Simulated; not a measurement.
# VAsS3: a trial structure relaxed, part 4 of 4

Where does VAsS3 go from the start given, tetragonal perovskite type (P4mm, No. 99)?

DFT PBE, scalar-relativistic, plane waves, PAW.

## Step 5: Variant: eigensolver.kind davidson

Contents of input.yaml:

```yaml
crystal:
  lattice:
    - [4.5090431998, 0.0, 0.0]
    - [0.0, 4.5090431998, 0.0]
    - [0.0, 0.0, 5.939861866]
  atoms:
    - { symbol: V, position: [0.0, 0.0, 0.2302901011], spin: 2.28 }
    - { symbol: As, position: [0.5, 0.5, 0.5574773388] }
    - { symbol: S, position: [0.5, 0.5, 0.917808183] }
    - { symbol: S, position: [0.0, 0.5, 0.3772121885] }
    - { symbol: S, position: [0.5, 0.0, 0.3772121885] }
basis:
  ecutwfc: 420
kpoints:
  mp_grid: { grid: [8, 8, 6] }
hamiltonian:
  xc: pbe
scf:
  occupations: { method: gaussian, width: 0.1 }
  eigensolver: { kind: davidson }
output:
  forces: true
  eigenvalues: true
  stress: true
magnetization:
  spin_polarized: true
```

The run is started by

```bash
$ dft run input.yaml --threads 1 --pin off --max-ram 2560MiB --backend cpu --events-out ev --progress --plain --runs-dir out
```

What it wrote:

```text
Warning: RAYON_NUM_THREADS=1 ignored (pool sized by the plan → 1); use --threads N
Engine: dft, aarch64-unknown-linux-gnu
Pseudopotentials: kind: paw
Pseudopotential: V, paw, valence charge 13, recommended cutoff 420 eV (normal), V.paw
Pseudopotential: As, paw, valence charge 15, recommended cutoff 420 eV (normal), As.paw
Pseudopotential: S, paw, valence charge 6, recommended cutoff 420 eV (normal), S.paw
Functional definition: PBE
  parameter kappa = 0.804
  parameter beta = 0.06672455060314922
  exchange = pbe_x(kappa = kappa, mu = beta*pi^2/3)
  correlation = pbe_c(beta = beta)
Crystal: 5 atoms, lattice volume = 120.766 Å³
Basis set: ecut = 420 eV, 2371 PW (Γ), exchange–correlation on 64×64×80 points (8 copies of the dense FFT grid, shifted against one another)
Bands: 30, of which v1, the nominal top of the filled ones, is band 23 counted from 1 (22 counted from 0)
Symmetry: 8 space group operations
Space group: P4mm (ITA 99), of the structure as read, at distance tolerance 4.9e-5 Å
Magnetic group: BNS 99.163 (UNI 823), of the structure as read, at distance tolerance 4.9e-5 Å
k-points: 60 of 384 (time reversal used)
Non-local potential: V, projectors of the file, l = 0: 3, l = 1: 2, l = 2: 3, l = 3: 1
Non-local potential: As, projectors of the file, l = 0: 2, l = 1: 2, l = 2: 3, l = 3: 1
Non-local potential: S, projectors of the file, l = 0: 2, l = 1: 2, l = 2: 2
PAW form: soft (Blöchl's): semilocal exchange-correlation on the pseudo side does not see the compensation charge
PAW one-centre angular grid: V, 590 points (default); XC on 64 Gauss nodes
PAW one-centre angular grid: As, 590 points (default); XC on 64 Gauss nodes
PAW one-centre angular grid: S, 110 points (default); XC on 64 Gauss nodes
Initial density: superposition of atomic densities (chi_scale 0.1, normalization cell, long waves kept (reshape's long-wave potential 0.05 eV rms))
Starting moments: Σ|m| = 2.28 μB on 1 of 5 sites
Initial wavefunctions: pseudopotential atomic-orbital guess
Functional: x = pbe(κ = 0.804, μ = 0.2195149727645171), c = pbe(β = 0.06672455060314922)
iter 1 solved again at ethr=2.32e-2 eV; its pass at ethr=1.00e-1 eV (dr2=1.07e1 eV) is discarded
SCF iter   1: F=—  HF=-10475.808251 eV  |F-HF|=—  |Δ(HF+E_count)|=         —  Δρ=4.90e-2 (↑4.90e-2 ↓2.31e-2)  dr2=1.06e1  dr2_m=5.52e-1  M=2.864 μB ∫|m|=3.159 μB  β_m=0.30  ethr=2.32e-2  ⟨swp⟩=2.0  Hψ=17063  notcnv=0
Mixer restart at iter 1: flushing history
preconditioner: auto → Kerker (q_TF=auto, 2.323 Å⁻¹)  [metal: Δε(μ)=0.001 eV  Ē_g=8.047 eV  σ=0.100 eV  W_gap=0.00  n_scr=28 (ndim 8)  ℏωp=17.9 eV  f_vac=0.084  D(μ)=3.01/eV (n_scr^D=20)]
spin=Collinear: Kerker preconditioning applied to the charge; magnetization (m = ρ↑ − ρ↓) channel mixes plain (no charge-response kernel on spin).
SCF iter   2: F=—  HF=-10475.616685 eV  |F-HF|=—  |Δ(HF+E_count)|=   1.92e-1  Δρ=2.52e-2 (↑2.52e-2 ↓1.72e-2)  dr2=4.88e0  dr2_m=9.90e-2  M=2.598 μB ∫|m|=2.995 μB  β_m=0.50  ethr=2.30e-2  ⟨swp⟩=2.3  Hψ=7243  notcnv=0
SCF iter   3: F=—  HF=-10475.055794 eV  |F-HF|=—  |Δ(HF+E_count)|=   5.61e-1  Δρ=7.60e-3 (↑7.60e-3 ↓7.08e-3)  dr2=5.90e-1  dr2_m=1.08e-2  M=2.384 μB ∫|m|=2.921 μB  β_m=0.63  ethr=1.06e-2  ⟨swp⟩=3.7  Hψ=8598  notcnv=0  defer=7
SCF iter   4: F=—  HF=-10474.918888 eV  |F-HF|=—  |Δ(HF+E_count)|=   1.37e-1  Δρ=6.16e-3 (↑6.16e-3 ↓2.65e-3)  dr2=8.00e-2  dr2_m=1.06e-2  M=2.273 μB ∫|m|=2.876 μB  β_m=0.77  ethr=1.28e-3  ⟨swp⟩=4.6  Hψ=9391  notcnv=0  defer=11
SCF iter   5: F=—  HF=-10474.954877 eV  |F-HF|=—  |Δ(HF+E_count)|=         —  Δρ=1.78e-3 (↑1.78e-3 ↓1.13e-3)  dr2=2.18e-2  dr2_m=6.43e-4  M=2.256 μB ∫|m|=2.866 μB  β_m=0.77  ethr=1.74e-4  ⟨swp⟩=4.0  Hψ=8980  notcnv=0
Mixer restart at iter 5: flushing history
SCF iter   6: F=—  HF=-10474.956908 eV  |F-HF|=—  |Δ(HF+E_count)|=   2.03e-3  Δρ=1.32e-3 (↑1.32e-3 ↓7.06e-4)  dr2=9.41e-3  dr2_m=3.87e-4  M=2.273 μB ∫|m|=2.879 μB  β_m=0.85  ethr=4.73e-5  ⟨swp⟩=3.2  Hψ=7564  notcnv=0
SCF iter   7: F=—  HF=-10474.958694 eV  |F-HF|=—  |Δ(HF+E_count)|=   1.79e-3  Δρ=7.98e-4 (↑7.98e-4 ↓4.89e-4)  dr2=4.91e-3  dr2_m=1.36e-4  M=2.265 μB ∫|m|=2.869 μB  β_m=0.91  ethr=2.05e-5  ⟨swp⟩=3.0  Hψ=7621  notcnv=0
SCF iter   8: F=—  HF=-10474.960910 eV  |F-HF|=—  |Δ(HF+E_count)|=   2.22e-3  Δρ=3.38e-4 (↑3.38e-4 ↓2.11e-4)  dr2=1.16e-3  dr2_m=1.24e-5  M=2.278 μB ∫|m|=2.876 μB  β_m=0.96  ethr=1.07e-5  ⟨swp⟩=3.1  Hψ=7267  notcnv=0  defer=1
SCF iter   9: F=—  HF=-10474.961588 eV  |F-HF|=—  |Δ(HF+E_count)|=   6.78e-4  Δρ=6.64e-4 (↑6.64e-4 ↓1.40e-4)  dr2=7.51e-4  dr2_m=1.06e-4  M=2.271 μB ∫|m|=2.865 μB  β_m=0.86  ethr=2.52e-6  ⟨swp⟩=3.6  Hψ=7917  notcnv=0  defer=1
SCF iter  10: F=—  HF=-10474.961713 eV  |F-HF|=—  |Δ(HF+E_count)|=   1.25e-4  Δρ=2.62e-4 (↑2.62e-4 ↓7.71e-5)  dr2=1.89e-4  dr2_m=1.47e-5  M=2.272 μB ∫|m|=2.867 μB  β_m=0.93  ethr=1.63e-6  ⟨swp⟩=3.4  Hψ=7256  notcnv=0
iter 11 solved again at ethr=2.03e-8 eV; its pass at ethr=4.11e-7 eV (dr2=9.35e-6 eV) is discarded
SCF iter  11: F=—  HF=-10474.961797 eV  |F-HF|=—  |Δ(HF+E_count)|=   8.36e-5  Δρ=4.90e-5 (↑4.90e-5 ↓2.90e-5)  dr2=9.46e-6  dr2_m=4.57e-7  M=2.274 μB ∫|m|=2.869 μB  β_m=0.96  ethr=2.03e-8  ⟨swp⟩=3.2  Hψ=14899  notcnv=0
SCF iter  12: F=—  HF=-10474.961820 eV  |F-HF|=—  |Δ(HF+E_count)|=   2.36e-5  Δρ=2.25e-5 (↑2.25e-5 ↓1.00e-5)  dr2=1.18e-6  dr2_m=1.45e-7  M=2.274 μB ∫|m|=2.869 μB  β_m=0.98  ethr=2.03e-8  ⟨swp⟩=3.7  Hψ=7965  notcnv=0
SCF iter  13: F=—  HF=-10474.961822 eV  |F-HF|=—  |Δ(HF+E_count)|=   1.47e-6  Δρ=4.86e-6 (↑4.86e-6 ↓4.33e-6)  dr2=1.99e-7  dr2_m=9.10e-10  M=2.274 μB ∫|m|=2.869 μB  β_m=0.99  ethr=2.56e-9  ⟨swp⟩=3.8  Hψ=8193  notcnv=0
SCF iter  14: F=—  HF=-10474.961822 eV  |F-HF|=—  |Δ(HF+E_count)|=   8.31e-8  Δρ=1.95e-6 (↑1.95e-6 ↓1.85e-6)  dr2=3.55e-8  dr2_m=2.06e-10  M=2.274 μB ∫|m|=2.869 μB  β_m=1.00  ethr=4.33e-10  ⟨swp⟩=3.0  Hψ=7098  notcnv=0
SCF iter  15: F=-10474.961822 eV  HF=-10474.961822 eV  |F-HF|=7.95e-10  |Δ(HF+E_count)|=   1.85e-8  Δρ=1.01e-6 (↑1.01e-6 ↓9.48e-7)  dr2=7.22e-9  dr2_m=3.20e-11  M=2.274 μB ∫|m|=2.869 μB  ethr=7.71e-11  ⟨swp⟩=3.5  Hψ=7650  notcnv=0
SCF 1 converged in 15 iterations: F = -10474.961822 eV  dr2 = 7.22e-9
  Residual-converged pass: ⟨swp⟩=2.9  Hψ=6536  notcnv=0  max |occ|·‖R‖ = 6.6e-6 eV (tolerance 6.7e-6 eV)  dr2=7.44e-9  dr2_m=3.31e-11  dr2_onsite=6.49e-10  max |Δocc| = 8.0e-9
the search or the solves at the SCF's close seem to have found levels that the self-consistency loop had missed (the run counts 2). By its estimate they hold under 1e-12 electrons; where the run keeps them, the occupations were computed again with them
SCF converged after 15 iterations
Magnetization: 2.2742 μB (24.1371 up, 21.8629 down)
Absolute magnetization: 2.8674 μB (∫|ρ↑−ρ↓|, with the PAW one-centre terms)
Spin contamination: 0.1683 ħ² per cell (⟨S²⟩ above its minimum at these occupations)
Per-site moments (μB) at R_I (Å): [(2.0316694561513793, 0.9972325096638596), (-0.00498049606170942, 0.8828801192504565), (-0.013511145090740717, 0.8828801192504565), (-0.10052224382327998, 0.9972325096638596), (-0.10052224382328002, 0.9972325096638596)]
Free energy (F): -10474.961822 eV
Harris-Foulkes:  -10474.961822 eV  (|F-HF|=7.95e-10)
Internal energy: -10474.946346 eV  (E = F + TS)
E sigma→0 (E₀):  -10474.954084 eV
Entropy (-TS):   -0.015476 eV (-3.095 meV/atom)
Fermi energy:    5.857842 eV
--- Per-component energies (eV) ---
  E_band       = -608.301609
  E_kinetic    = 754.468566
  E_local      = -4674.829035  (includes V_loc(G=0)·N_el)
  E_nonlocal   = -624.609997
  E_hartree    = 2211.889795
  E_xc         = -497.746678
  E_vxc        = -502.389809  (∫ρ·V_xc dr)
  E_paw        = -4751.641321  (= ΣΔE_a)
  E_vpaw       = 15.278142  (= ΣTr[D̂ρ^β])
  E_aug_tail   = 0.000293  (compensation charges beyond the density's cutoff)
  E_ewald      = -2892.477969
  E_smearing   = -0.015476  (= −TS)
  E_closure    = -0.000000  (closes the sum)
  Σ components = -10474.961822   (vs F -10474.961822, Δ=0.00e0)
--- Forces (eV/Å), atoms counted from 1 ---
  atom   1  V     -0.00000000     0.00000000     0.00367199
  atom   2  As    -0.00000000     0.00000000     0.00366407
  atom   3  S      0.00000000     0.00000000    -0.00135500
  atom   4  S      0.00000000     0.00000000    -0.00293833
  atom   5  S     -0.00000000     0.00000000    -0.00293833
  max |Σ_I F_I| component: 1.04e-4 eV/Å
--- Stress (GPa, compression-positive) ---
       -0.016686       0.000000      -0.000000
        0.000000      -0.016686       0.000000
       -0.000000       0.000000       0.005385
  P = ⅓ Tr σ = -0.0093 GPa (-0.093 kbar)
--- Band table (eV; the first three rows and the last of 120) ---
  k-point 0 ↑: bands = ["-59.2374", "-33.1856", "-33.0725", "-33.0725", "-30.7183", "-30.7173", "-30.6587", "-30.6554", "-30.6554", "-9.4325", "-6.6965", "-6.2769", "-3.1251", "-0.2217", "-0.2217", "2.4548", "2.9387", "3.0805", "3.1980", "3.1980", "4.7404", "4.7404", "4.9201", "5.8360", "6.6719", "6.6719", "7.5504", "8.1009", "8.1349", "8.1349"]
  k-point 1 ↑: bands = ["-59.2374", "-33.1856", "-33.0725", "-33.0725", "-30.7183", "-30.7173", "-30.6587", "-30.6554", "-30.6554", "-9.4051", "-6.8006", "-6.2763", "-2.9606", "-0.2103", "-0.2103", "2.1074", "3.0673", "3.2091", "3.2130", "3.2130", "4.5757", "4.5757", "4.9209", "5.8026", "6.7215", "6.7215", "7.5478", "8.3551", "8.3844", "8.3844"]
  k-point 2 ↑: bands = ["-59.2374", "-33.1856", "-33.0725", "-33.0725", "-30.7183", "-30.7173", "-30.6587", "-30.6554", "-30.6554", "-9.3462", "-6.9978", "-6.2753", "-2.6268", "-0.1870", "-0.1870", "1.6374", "3.0413", "3.2516", "3.2516", "3.5270", "4.2859", "4.2859", "4.9225", "5.7536", "6.7822", "6.7822", "7.5429", "8.7084", "8.9292", "8.9292"]
  k-point 59 ↓: bands = ["-57.0286", "-30.9941", "-30.9941", "-30.7828", "-30.7198", "-30.7184", "-30.6649", "-30.6610", "-30.6610", "-7.6619", "-7.3556", "-7.3556", "-4.9143", "0.2048", "1.3808", "1.4910", "1.4910", "3.3148", "4.5915", "4.8053", "4.8053", "4.8829", "6.8599", "6.8599", "7.2991", "8.4485", "8.4485", "8.6988", "8.7301", "9.7586"]
```

It took 71 s on 1 thread of Arm Neoverse V2, shared host; peak memory 0.5 GiB.

```csv
run,ending,energy change,pressure (GPa),gap (eV),abs. moment (μB),force (eV/Å),cycles,time
step 4,converged,0,0.0,0.00,2.87,0.00,-,4.5 min
variant,converged,0.0 meV/atom,0.0,0.00,2.87,0.00,15,71 s
```

Same state: the changed solver leaves the energy within 0.5 meV/atom.

## Step 6: Results

What follows sums up all 4 parts. Changes of volume or cell count from the first structure of part 1.

Formation energies count from the elements, computed with the same settings in runs not shown here.

| quantity | value |
| --- | --- |
| cell | a = 4.509 Å, b = 4.509 Å, c = 5.940 Å, α = 90.00°, β = 90.00°, γ = 90.00° |
| space group | P4mm (No. 99) |
| volume | 24.15 Å³/atom |
| gap on the mesh | none (metal) |
| formation energy from the elements | -0.046 eV/atom |
| largest moment | 2.03 μB |

**Reading.** The space group stayed P4mm, and from the first guess the volume went from 16.65 to 24.15 Å³/atom. With -0.05 eV/atom it lies under the elements, which doesn't yet make it stable against other compounds of them.
